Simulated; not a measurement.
# NbRu3C: what a guessed cell relaxes into, part 2 of 3

Aim: relax a trial structure of NbRu3C and see where it ends.

DFT PBE, scalar-relativistic, plane waves, PAW. Earlier steps stand in the parts before.

### Step 3. A loose first relaxation

input.yaml reads:

```yaml
crystal:
  lattice:
    - [4.05316654, 0.0, 0.0]
    - [-2.02658327, 3.51014519, 0.0]
    - [0.0, 0.0, 5.92943354]
  atoms:
    - { symbol: Nb, position: [0.0, 0.0, 0.5] }
    - { symbol: Ru, position: [0.5, 0.0, 0.5] }
    - { symbol: Ru, position: [0.0, 0.5, 0.5] }
    - { symbol: Ru, position: [0.5, 0.5, 0.5] }
    - { symbol: C, position: [0.0, 0.0, 0.0] }
basis:
  ecutwfc: 420
kpoints:
  mp_grid: { grid: [6, 6, 4] }
hamiltonian:
  xc: pbe
scf:
  occupations: { method: gaussian, width: 0.1 }
  lower_state_search: "off"
output:
  forces: true
  stress: true
  eigenvalues: true
relax:
  adjacent_minimum: "off"
  f_tol: 0.04
  max_steps: 70
  cell: { stress_tol: 0.4 }
```

On the command line:

```bash
$ dft run input.yaml --threads 1 --pin off --max-ram 2560MiB --backend cpu --events-out ev --progress --plain --runs-dir out
```

The program printed:

```text
Warning: RAYON_NUM_THREADS=1 ignored (pool sized by the plan → 1); use --threads N
Engine: dft, x86_64-unknown-linux-gnu
Pseudopotentials: kind: paw
Pseudopotential: Nb, paw, valence charge 13, recommended cutoff 420 eV (normal), Nb.paw
Pseudopotential: Ru, paw, valence charge 16, recommended cutoff 420 eV (normal), Ru.paw
Pseudopotential: C, paw, valence charge 4, recommended cutoff 420 eV (normal), C.paw
Functional definition: PBE
  parameter kappa = 0.804
  parameter beta = 0.06672455060314922
  exchange = pbe_x(kappa = kappa, mu = beta*pi^2/3)
  correlation = pbe_c(beta = beta)
Crystal: 5 atoms, lattice volume = 84.359 Å³
Basis set: ecut = 420 eV, 1651 PW (Γ), exchange–correlation on 60×60×80 points (8 copies of the dense FFT grid, shifted against one another)
Bands: 39, of which v1, the nominal top of the filled ones, is band 33 counted from 1 (32 counted from 0)
Symmetry: 24 space group operations
Space group: P6/mmm (ITA 191), of the structure as read, at distance tolerance 4.4e-5 Å
k-points: 21 of 144
Non-local potential: Nb, projectors of the file, l = 0: 3, l = 1: 2, l = 2: 2, l = 3: 1
Non-local potential: Ru, projectors of the file, l = 0: 3, l = 1: 2, l = 2: 2, l = 3: 1
Non-local potential: C, projectors of the file, l = 0: 2, l = 1: 2, l = 2: 1
PAW form: soft (Blöchl's): semilocal exchange-correlation on the pseudo side does not see the compensation charge
PAW one-centre angular grid: Nb, 590 points (default); XC on 64 Gauss nodes
PAW one-centre angular grid: Ru, 590 points (default); XC on 64 Gauss nodes
PAW one-centre angular grid: C, 110 points (default); XC on 64 Gauss nodes
Initial density: superposition of atomic densities (neutral atoms: chi_scale 0, normalization atom), corrected by the library's trained network
Initial wavefunctions: pseudopotential atomic-orbital guess
Functional: x = pbe(κ = 0.804, μ = 0.2195149727645171), c = pbe(β = 0.06672455060314922)
SCF iter   1: F=—  HF=-22397.608685 eV  |F-HF|=—  |Δ(HF+E_count)|=         —  Δρ=8.61e-2  dr2=2.31e1  ethr=1.77e-3  ⟨swp⟩=7.2  Hψ=3744  notcnv=0
preconditioner: auto → LDOS  [metal: Δε(μ)=0.007 eV  Ē_g=7.348 eV  σ=0.100 eV  W_gap=0.04  n_scr=22 (ndim 8)  ℏωp=23.2 eV  f_vac=0.203  D(μ)=5.19/eV (n_scr^D=54)  β→1.0]
SCF iter   2: F=—  HF=-22395.916101 eV  |F-HF|=—  |Δ(HF+E_count)|=    1.69e0  Δρ=4.54e-2  dr2=2.56e0  ethr=1.77e-3  ⟨swp⟩=3.0  Hψ=1898  notcnv=0  defer=24
SCF iter   3: F=—  HF=-22395.818640 eV  |F-HF|=—  |Δ(HF+E_count)|=   9.75e-2  Δρ=1.74e-2  dr2=7.01e-1  ethr=1.77e-3  ⟨swp⟩=2.1  Hψ=1343  notcnv=0  defer=20
SCF iter   4: F=—  HF=-22395.787475 eV  |F-HF|=—  |Δ(HF+E_count)|=   3.12e-2  Δρ=4.07e-3  dr2=2.99e-2  ethr=1.08e-3  ⟨swp⟩=1.6  Hψ=854  notcnv=0  defer=19
SCF iter   5: F=—  HF=-22395.784059 eV  |F-HF|=—  |Δ(HF+E_count)|=   3.42e-3  Δρ=2.11e-3  dr2=8.84e-3  ethr=4.61e-5  ⟨swp⟩=1.7  Hψ=963  notcnv=0  defer=19
SCF iter   6: F=—  HF=-22395.783519 eV  |F-HF|=—  |Δ(HF+E_count)|=   5.40e-4  Δρ=6.34e-4  dr2=3.66e-4  ethr=1.36e-5  ⟨swp⟩=1.5  Hψ=849  notcnv=0  defer=19
SCF iter   7: F=—  HF=-22395.783475 eV  |F-HF|=—  |Δ(HF+E_count)|=   4.42e-5  Δρ=2.42e-4  dr2=7.98e-5  ethr=5.63e-7  ⟨swp⟩=2.0  Hψ=1082  notcnv=0  defer=19
SCF iter   8: F=—  HF=-22395.783525 eV  |F-HF|=—  |Δ(HF+E_count)|=   5.00e-5  Δρ=6.79e-5  dr2=8.05e-6  ethr=1.23e-7  ⟨swp⟩=2.0  Hψ=1013  notcnv=0  defer=19
SCF iter   9: F=—  HF=-22395.783524 eV  |F-HF|=—  |Δ(HF+E_count)|=   5.59e-7  Δρ=1.35e-5  dr2=2.94e-7  ethr=1.24e-8  ⟨swp⟩=2.2  Hψ=1104  notcnv=0  defer=19
SCF iter  10: F=-22395.783524 eV  HF=-22395.783524 eV  |F-HF|=4.00e-10  |Δ(HF+E_count)|=  4.22e-10  Δρ=2.04e-6  dr2=4.01e-9  ethr=1.54e-10  ⟨swp⟩=10.4  Hψ=3691  notcnv=0
SCF 1 converged in 10 iterations: F = -22395.783524 eV  dr2 = 4.01e-9
relax step   1: F+E_penalty+E_count = -22395.78352433 eV  Δ(F+E_penalty+E_count) = +0.000e0 eV  max|allowed force component| = 7.678e-30 eV/Å  Δτ_max = 0.0000 Å  P = +193.373 GPa  Ω = 84.359 Å³  (10 SCF iters, dr2 threshold 1.00e-7 eV, accepted)
Crystal: 5 atoms, lattice volume = 92.479 Å³
Basis set: ecut = 420 eV, 1813 PW (Γ), exchange–correlation on 60×60×80 points (8 copies of the dense FFT grid, shifted against one another)
Initial density: handed on by an earlier stage of this run
Initial wavefunctions: those handed on with the density
SCF iter   1: F=—  HF=-22408.747033 eV  |F-HF|=—  |Δ(HF+E_count)|=         —  Δρ=6.10e-2  dr2=1.13e1  ethr=3.10e-3  ⟨swp⟩=9.1  Hψ=3616  notcnv=0
preconditioner: auto → LDOS  [metal: Δε(μ)=0.005 eV  Ē_g=5.936 eV  σ=0.100 eV  W_gap=0.03  n_scr=22 (ndim 8)  ℏωp=22.2 eV  f_vac=0.190  D(μ)=9.24/eV (n_scr^D=110)  β→1.0]
SCF iter   2: F=—  HF=-22408.440849 eV  |F-HF|=—  |Δ(HF+E_count)|=   3.06e-1  Δρ=2.24e-2  dr2=5.86e-1  ethr=3.10e-3  ⟨swp⟩=2.1  Hψ=1358  notcnv=0  defer=18
SCF iter   3: F=—  HF=-22408.380383 eV  |F-HF|=—  |Δ(HF+E_count)|=   6.05e-2  Δρ=8.56e-3  dr2=5.03e-2  ethr=9.01e-4  ⟨swp⟩=2.2  Hψ=1277  notcnv=0  defer=18
SCF iter   4: F=—  HF=-22408.370371 eV  |F-HF|=—  |Δ(HF+E_count)|=   1.00e-2  Δρ=1.84e-3  dr2=3.71e-3  ethr=7.73e-5  ⟨swp⟩=1.8  Hψ=1180  notcnv=0  defer=13
SCF iter   5: F=—  HF=-22408.370384 eV  |F-HF|=—  |Δ(HF+E_count)|=   1.34e-5  Δρ=6.90e-4  dr2=8.10e-4  ethr=5.71e-6  ⟨swp⟩=2.0  Hψ=1204  notcnv=0  defer=13
SCF iter   6: F=—  HF=-22408.370310 eV  |F-HF|=—  |Δ(HF+E_count)|=   7.41e-5  Δρ=2.07e-4  dr2=5.34e-5  ethr=1.25e-6  ⟨swp⟩=2.3  Hψ=1176  notcnv=0  defer=13
SCF iter   7: F=—  HF=-22408.370376 eV  |F-HF|=—  |Δ(HF+E_count)|=   6.56e-5  Δρ=4.25e-5  dr2=2.88e-6  ethr=8.22e-8  ⟨swp⟩=2.1  Hψ=1118  notcnv=0  defer=13
SCF iter   8: F=—  HF=-22408.370376 eV  |F-HF|=—  |Δ(HF+E_count)|=   1.84e-7  Δρ=1.73e-5  dr2=5.79e-7  ethr=7.69e-10  ⟨swp⟩=9.1  Hψ=3554  notcnv=0
SCF iter   9: F=-22408.370376 eV  HF=-22408.370376 eV  |F-HF|=3.44e-8  |Δ(HF+E_count)|=   8.05e-9  Δρ=5.93e-6  dr2=4.38e-8  ethr=7.69e-10  ⟨swp⟩=3.2  Hψ=2014  notcnv=0
SCF 2 converged in 9 iterations: F = -22408.370376 eV  dr2 = 4.38e-8
relax step   2: F+E_penalty+E_count = -22408.37037591 eV  Δ(F+E_penalty+E_count) = -1.259e1 eV  max|allowed force component| = 2.080e-29 eV/Å  Δτ_max = 0.0000 Å  P = +119.849 GPa  Ω = 92.479 Å³  energy of the carried Pulay correction = -8.457e-3 eV  (9 SCF iters, dr2 threshold 5.00e-7 eV, accepted)
Crystal: 5 atoms, lattice volume = 100.223 Å³
Basis set: ecut = 420 eV, 1969 PW (Γ), exchange–correlation on 60×60×80 points (8 copies of the dense FFT grid, shifted against one another)
SCF iter   1: F=—  HF=-22416.894054 eV  |F-HF|=—  |Δ(HF+E_count)|=         —  Δρ=4.72e-2  dr2=6.74e0  ethr=3.10e-3  ⟨swp⟩=9.1  Hψ=3536  notcnv=0
preconditioner: auto → LDOS  [metal: Δε(μ)=0.044 eV  Ē_g=5.177 eV  σ=0.100 eV  W_gap=0.24  n_scr=22 (ndim 8)  ℏωp=21.3 eV  f_vac=0.196  D(μ)=9.48/eV (n_scr^D=108)  β→1.0]
SCF iter   2: F=—  HF=-22416.647423 eV  |F-HF|=—  |Δ(HF+E_count)|=   2.47e-1  Δρ=7.81e-3  dr2=5.27e-2  ethr=3.10e-3  ⟨swp⟩=2.0  Hψ=1078  notcnv=0  defer=18
SCF iter   3: F=—  HF=-22416.660074 eV  |F-HF|=—  |Δ(HF+E_count)|=   1.27e-2  Δρ=3.77e-3  dr2=1.17e-2  ethr=8.11e-5  ⟨swp⟩=2.0  Hψ=1592  notcnv=0  defer=18
SCF iter   4: F=—  HF=-22416.657317 eV  |F-HF|=—  |Δ(HF+E_count)|=   2.76e-3  Δρ=5.15e-4  dr2=4.63e-4  ethr=1.81e-5  ⟨swp⟩=2.9  Hψ=1612  notcnv=0  defer=18
SCF iter   5: F=—  HF=-22416.657515 eV  |F-HF|=—  |Δ(HF+E_count)|=   1.97e-4  Δρ=1.19e-4  dr2=2.52e-5  ethr=7.13e-7  ⟨swp⟩=2.0  Hψ=1007  notcnv=0  defer=17
SCF iter   6: F=—  HF=-22416.657522 eV  |F-HF|=—  |Δ(HF+E_count)|=   7.31e-6  Δρ=5.83e-5  dr2=8.28e-6  ethr=3.87e-8  ⟨swp⟩=2.0  Hψ=1223  notcnv=0  defer=17
SCF iter   7: F=—  HF=-22416.657522 eV  |F-HF|=—  |Δ(HF+E_count)|=   7.13e-8  Δρ=2.11e-5  dr2=6.18e-7  ethr=1.27e-8  ⟨swp⟩=1.2  Hψ=823  notcnv=0  defer=17
SCF iter   8: F=-22416.657522 eV  HF=-22416.657522 eV  |F-HF|=5.20e-9  |Δ(HF+E_count)|=   6.33e-8  Δρ=3.52e-6  dr2=1.58e-8  ethr=7.69e-10  ⟨swp⟩=7.8  Hψ=3080  notcnv=0
SCF 3 converged in 8 iterations: F = -22416.657522 eV  dr2 = 1.58e-8
relax step   3: F+E_penalty+E_count = -22416.65752189 eV  Δ(F+E_penalty+E_count) = -8.287e0 eV  max|allowed force component| = 2.172e-28 eV/Å  Δτ_max = 0.0000 Å  P = +71.112 GPa  Ω = 100.223 Å³  energy of the carried Pulay correction = -1.603e-2 eV  (8 SCF iters, dr2 threshold 5.00e-7 eV, accepted)
[... from here on, the SCF cycles and remarks between the steps are left out ...]
relax step   4: F+E_penalty+E_count = -22421.84276784 eV  Δ(F+E_penalty+E_count) = -5.185e0 eV  max|allowed force component| = 2.566e-29 eV/Å  Δτ_max = 0.0000 Å  P = +36.687 GPa  Ω = 107.099 Å³  energy of the carried Pulay correction = -2.253e-2 eV  (7 SCF iters, dr2 threshold 5.00e-7 eV, accepted)
relax step   5: F+E_penalty+E_count = -22424.93777073 eV  Δ(F+E_penalty+E_count) = -3.095e0 eV  max|allowed force component| = 3.471e-30 eV/Å  Δτ_max = 0.0000 Å  P = +14.344 GPa  Ω = 109.861 Å³  energy of the carried Pulay correction = -2.587e-2 eV  (7 SCF iters, dr2 threshold 5.00e-7 eV, accepted)
relax step   6: F+E_penalty+E_count = -22426.34066296 eV  Δ(F+E_penalty+E_count) = -1.403e0 eV  max|allowed force component| = 5.680e-29 eV/Å  Δτ_max = 0.0000 Å  P = +4.352 GPa  Ω = 108.464 Å³  energy of the carried Pulay correction = -2.570e-2 eV  (7 SCF iters, dr2 threshold 5.00e-7 eV, accepted)
relax step   7: F+E_penalty+E_count = -22427.29135668 eV  Δ(F+E_penalty+E_count) = -9.507e-1 eV  max|allowed force component| = 5.469e-29 eV/Å  Δτ_max = 0.0000 Å  P = -0.393 GPa  Ω = 104.887 Å³  energy of the carried Pulay correction = -2.360e-2 eV  (7 SCF iters, dr2 threshold 5.00e-7 eV, accepted)
relax step   8: F+E_penalty+E_count = -22428.02009770 eV  Δ(F+E_penalty+E_count) = -7.287e-1 eV  max|allowed force component| = 1.660e-28 eV/Å  Δτ_max = 0.0000 Å  P = -1.755 GPa  Ω = 100.170 Å³  energy of the carried Pulay correction = -2.032e-2 eV  (7 SCF iters, dr2 threshold 5.00e-7 eV, accepted)
relax step   9: F+E_penalty+E_count = -22428.46190287 eV  Δ(F+E_penalty+E_count) = -4.418e-1 eV  max|allowed force component| = 1.123e-29 eV/Å  Δτ_max = 0.0000 Å  P = -0.315 GPa  Ω = 94.851 Å³  energy of the carried Pulay correction = -1.625e-2 eV  (7 SCF iters, dr2 threshold 5.00e-7 eV, accepted)
relax step  10: F+E_penalty+E_count = -22428.53208953 eV  Δ(F+E_penalty+E_count) = -7.019e-2 eV  max|allowed force component| = 2.130e-30 eV/Å  Δτ_max = 0.0000 Å  P = +1.249 GPa  Ω = 91.514 Å³  energy of the carried Pulay correction = -1.354e-2 eV  (7 SCF iters, dr2 threshold 5.00e-7 eV, accepted)
relax step  11: F+E_penalty+E_count = -22428.53314185 eV  Δ(F+E_penalty+E_count) = -1.052e-3 eV  max|allowed force component| = 1.352e-29 eV/Å  Δτ_max = 0.0000 Å  P = -0.796 GPa  Ω = 92.692 Å³  energy of the carried Pulay correction = -1.462e-2 eV  (6 SCF iters, dr2 threshold 5.00e-7 eV, accepted)
relax step  12: F+E_penalty+E_count = -22428.53442676 eV  Δ(F+E_penalty+E_count) = -1.285e-3 eV  max|allowed force component| = 6.371e-29 eV/Å  Δτ_max = 0.0000 Å  P = +0.061 GPa  Ω = 92.271 Å³  energy of the carried Pulay correction = -1.423e-2 eV  (5 SCF iters, dr2 threshold 5.00e-7 eV, accepted)
relax step  13: F+E_penalty+E_count = -22429.24274826 eV  Δ(F+E_penalty+E_count) = -7.083e-1 eV  max|allowed force component| = 8.225e-29 eV/Å  Δτ_max = 0.0000 Å  P = +9.105 GPa  Ω = 92.271 Å³  stress off target by 1.35e1 GPa  SCF on the basis re-selected at this cell (its energy is not comparable with the rows above)  (7 SCF iters)
relax step  14: F+E_penalty+E_count = -22429.41682175 eV  Δ(F+E_penalty+E_count) = -1.741e-1 eV  max|allowed force component| = 1.367e-29 eV/Å  Δτ_max = 0.0000 Å  P = +3.225 GPa  Ω = 94.773 Å³  energy of the carried Pulay correction = -1.700e-3 eV  (6 SCF iters, dr2 threshold 5.00e-7 eV, accepted)
relax step  15: F+E_penalty+E_count = -22429.43071742 eV  Δ(F+E_penalty+E_count) = -1.390e-2 eV  max|allowed force component| = 4.615e-30 eV/Å  Δτ_max = 0.0000 Å  P = -1.731 GPa  Ω = 97.666 Å³  energy of the carried Pulay correction = -4.156e-3 eV  (6 SCF iters, dr2 threshold 5.00e-7 eV, accepted)
relax step  16: F+E_penalty+E_count = -22429.44097092 eV  Δ(F+E_penalty+E_count) = -1.025e-2 eV  max|allowed force component| = 2.824e-29 eV/Å  Δτ_max = 0.0000 Å  P = -0.101 GPa  Ω = 96.684 Å³  energy of the carried Pulay correction = -3.259e-3 eV  (5 SCF iters, dr2 threshold 5.00e-7 eV, accepted)
iter 1 solved again at ethr=1.51e-7 eV; its pass at ethr=3.10e-3 eV (dr2=9.82e-5 eV) is discarded
SCF iter   1: F=—  HF=-22429.443611 eV  |F-HF|=—  |Δ(HF+E_count)|=         —  Δρ=1.88e-4  dr2=4.59e-6  ethr=1.51e-7  ⟨swp⟩=3.5  Hψ=5346  notcnv=0
preconditioner: auto → LDOS  [metal: Δε(μ)=0.012 eV  Ē_g=3.719 eV  σ=0.100 eV  W_gap=0.07  n_scr=26 (ndim 8)  ℏωp=21.7 eV  f_vac=0.023  D(μ)=9.42/eV (n_scr^D=136)  β→1.0]
SCF iter   2: F=—  HF=-22429.443733 eV  |F-HF|=—  |Δ(HF+E_count)|=   1.21e-4  Δρ=2.53e-5  dr2=3.00e-7  ethr=7.06e-9  ⟨swp⟩=2.1  Hψ=1261  notcnv=0
SCF iter   3: F=—  HF=-22429.443733 eV  |F-HF|=—  |Δ(HF+E_count)|=   1.76e-8  Δρ=1.37e-5  dr2=1.32e-7  ethr=4.61e-10  ⟨swp⟩=2.1  Hψ=1450  notcnv=0
SCF iter   4: F=-22429.443733 eV  HF=-22429.443733 eV  |F-HF|=1.60e-9  |Δ(HF+E_count)|=   3.13e-8  Δρ=1.55e-6  dr2=1.78e-9  ethr=4.92e-12  ⟨swp⟩=3.7  Hψ=3781  notcnv=0
SCF 17 converged in 4 iterations: F = -22429.443733 eV  dr2 = 1.78e-9
relax step  17: F+E_penalty+E_count = -22429.44373268 eV  Δ(F+E_penalty+E_count) = -2.762e-3 eV  max|allowed force component| = 2.609e-29 eV/Å  Δτ_max = 0.0000 Å  P = -0.139 GPa  Ω = 96.684 Å³  stress off target by 1.81e-1 GPa  SCF on the basis re-selected at this cell (its energy is not comparable with the rows above)  (4 SCF iters)
basis re-selected at this cell: Δ(F+E_penalty+E_count) = -2.762e-3 eV, ΔP = -0.038 GPa vs the last step (what re-selecting the basis moved, of the pressure what is left beyond the Pulay correction that the steps carried, after the strain that the cell walked since its last selection, with what the two solves' SCF thresholds leave and, on support functions, any second-order correction that the steps lacked; it is no measure of the basis error at this ecutwfc). This SCF's stress stands 1.81e-1 GPa from its target on what of the cell is left free (relax.cell.stress_tol is 4.00e-1 GPa) and its largest allowed force component is 2.61e-29 eV/Å (relax.f_tol is 4.00e-2 eV/Å): within both
SCF converged after 4 iterations
Free energy (F): -22429.443733 eV
Harris-Foulkes:  -22429.443733 eV  (|F-HF|=1.60e-9)
Internal energy: -22429.396656 eV  (E = F + TS)
E sigma→0 (E₀):  -22429.420194 eV
Entropy (-TS):   -0.047077 eV (-9.415 meV/atom)
Fermi energy:    12.161067 eV
--- Per-component energies (eV) ---
  E_band       = -784.646200
  E_kinetic    = 2019.314437
  E_local      = -7612.281086  (includes V_loc(G=0)·N_el)
  E_nonlocal   = 1185.779486
  E_hartree    = 2692.353660
  E_xc         = -786.852240
  E_vxc        = -978.480031  (∫ρ·V_xc dr)
  E_paw        = -13557.222063  (= ΣΔE_a)
  E_vpaw       = -783.685413  (= ΣTr[D̂ρ^β])
  E_aug_tail   = -0.000524  (compensation charges beyond the density's cutoff)
  E_ewald      = -6370.488326
  E_smearing   = -0.047077  (= −TS)
  E_closure    = -0.000000  (closes the sum)
  Σ components = -22429.443733   (vs F -22429.443733, Δ=0.00e0)
--- Forces (eV/Å), atoms counted from 1 ---
  atom   1  Nb     0.00000000    -0.00000000     0.00000000
  atom   2  Ru     0.00000000     0.00000000     0.00000000
  atom   3  Ru    -0.00000000     0.00000000     0.00000000
  atom   4  Ru    -0.00000000    -0.00000000     0.00000000
  atom   5  C      0.00000000     0.00000000     0.00000000
  max |Σ_I F_I| component: 3.79e-29 eV/Å
--- Stress (GPa, compression-positive) ---
       -0.181008       0.000000       0.000000
        0.000000      -0.181008       0.000000
        0.000000       0.000000      -0.054945
  P = ⅓ Tr σ = -0.1390 GPa (-1.390 kbar)
--- Band table (eV; the first three rows and the last of 21) ---
  k-point 0: bands = ["-60.2298", "-60.1053", "-60.1053", "-42.3065", "-30.8122", "-30.4554", "-30.4554", "-30.1459", "-30.0317", "-30.0317", "-29.9375", "-29.8558", "-29.8558", "-18.5350", "-18.4435", "-18.4435", "2.2467", "6.8454", "7.3076", "7.3076", "7.4450", "9.1014", "9.2660", "9.2660", "10.1472", "10.8229", "10.8229", "11.4986", "11.4986", "11.7482", "11.7482", "12.4356", "12.5589", "12.8258", "12.8258", "14.9066", "14.9116", "14.9116", "15.1222"]
  k-point 1: bands = ["-60.2297", "-60.1053", "-60.1053", "-42.3064", "-30.8120", "-30.4552", "-30.4552", "-30.1479", "-30.0331", "-30.0331", "-29.9374", "-29.8558", "-29.8558", "-18.5515", "-18.4415", "-18.4415", "2.9715", "6.9106", "7.3299", "7.3299", "7.4537", "8.5084", "8.5084", "8.9150", "10.2301", "10.7367", "10.8278", "10.8278", "12.1249", "12.1249", "12.1252", "12.1252", "12.4013", "12.9790", "12.9790", "14.9070", "15.4770", "15.4770", "15.6500"]
  k-point 2: bands = ["-60.2297", "-60.1052", "-60.1052", "-42.3063", "-30.8118", "-30.4550", "-30.4550", "-30.1498", "-30.0345", "-30.0345", "-29.9373", "-29.8557", "-29.8557", "-18.5679", "-18.4395", "-18.4395", "4.1201", "6.9343", "7.3518", "7.3518", "7.4552", "8.0214", "8.0214", "8.0653", "8.7470", "10.8327", "10.8327", "12.0255", "12.2646", "12.2646", "12.3674", "12.5931", "12.5931", "13.1515", "13.1515", "13.3766", "14.9074", "16.3077", "16.7924"]
  k-point 20: bands = ["-60.1677", "-60.1677", "-60.1054", "-42.3123", "-30.4511", "-30.4511", "-30.2937", "-30.0922", "-30.0922", "-30.0865", "-30.0865", "-30.0348", "-29.9864", "-18.5708", "-18.5079", "-18.5079", "4.1133", "8.1215", "8.8091", "8.8091", "9.0635", "9.2902", "9.2902", "9.8237", "9.8237", "9.9169", "9.9169", "9.9417", "10.4256", "10.6837", "10.6837", "12.2287", "12.2287", "12.3746", "12.4993", "12.4993", "12.5212", "14.0597", "15.2585"]
--- Relaxed structure (15 steps of the walk, 15 accepted, 2 SCFs on fresh bases) ---
  F+E_penalty+E_count = -22429.44373268 eV   max|allowed force component| = 2.609e-29 eV/Å   (the final SCF, on the basis selected at the relaxed cell)
  cell:  # Å, volume = 96.6836 Å³
    - [5.221558499392152, -1.401655391612321e-33, 0.0]
    - [-2.610779249696076, 4.5220023078201566, 0.0]
    - [0.0, 0.0, 4.094696819395376]
  atoms:
    - { symbol: Nb, position: [3.2501709542621575e-36, 2.3008596654201145e-35, 0.49999999999999994] }
    - { symbol: Ru, position: [0.5, -1.4865760552854564e-35, 0.49999999999999994] }
    - { symbol: Ru, position: [-2.7755575615628914e-17, 0.49999999999999994, 0.49999999999999994] }
    - { symbol: Ru, position: [0.5, 0.49999999999999994, 0.49999999999999994] }
    - { symbol: C, position: [1.0383096311147734e-35, 3.6645106649821184e-35, 0.0] }
```

It took 90 s on 1 thread of Intel Xeon at 2.70GHz, shared host; peak memory 0.43 GiB.

The steps of the relaxation:

```
step  E - E(step 1) (eV/cell)  largest force component (eV/Å)  pressure (GPa)  volume (Å³)
   1                   0.0000                          0.0000          193.37        84.36
   2                 -12.5869                          0.0000          119.85        92.48
   3                 -20.8740                          0.0000           71.11       100.22
   4                 -26.0592                          0.0000           36.69       107.10
   5                 -29.1542                          0.0000           14.34       109.86
   6                 -30.5571                          0.0000            4.35       108.46
   7                 -31.5078                          0.0000           -0.39       104.89
   8                 -32.2366                          0.0000           -1.76       100.17
   9                 -32.6784                          0.0000           -0.32        94.85
  10                 -32.7486                          0.0000            1.25        91.51
  11                 -32.7496                          0.0000           -0.80        92.69
  12                 -32.7509                          0.0000            0.06        92.27
  13                 -33.4592                          0.0000            9.10        92.27
  14                 -33.6333                          0.0000            3.23        94.77
  15                 -33.6472                          0.0000           -1.73        97.67
  16                 -33.6574                          0.0000           -0.10        96.68
  17                 -33.6602                          0.0000           -0.14        96.68
```

Step 1 is the start. Steps 13, 17 each repeat the geometry before them on a plane-wave basis chosen anew, so the energy can jump there without any move.

|  | before | after | change |
| --- | --- | --- | --- |
| a (Å) | 4.053 | 5.222 | +28.8 % |
| b (Å) | 4.053 | 5.222 | +28.8 % |
| c (Å) | 5.929 | 4.095 | -30.9 % |
| volume (Å³/atom) | 16.87 | 19.34 | +14.6 % |
| shortest distance (Å) | 2.027 | 2.047 | +1.0 % |
| space group (0.01 Å) | P6/mmm | P6/mmm | same |

Forces and stress were held to the start's 24 operations: a distortion of lower symmetry was not tested.

(Part 2 of 3 ends here.)
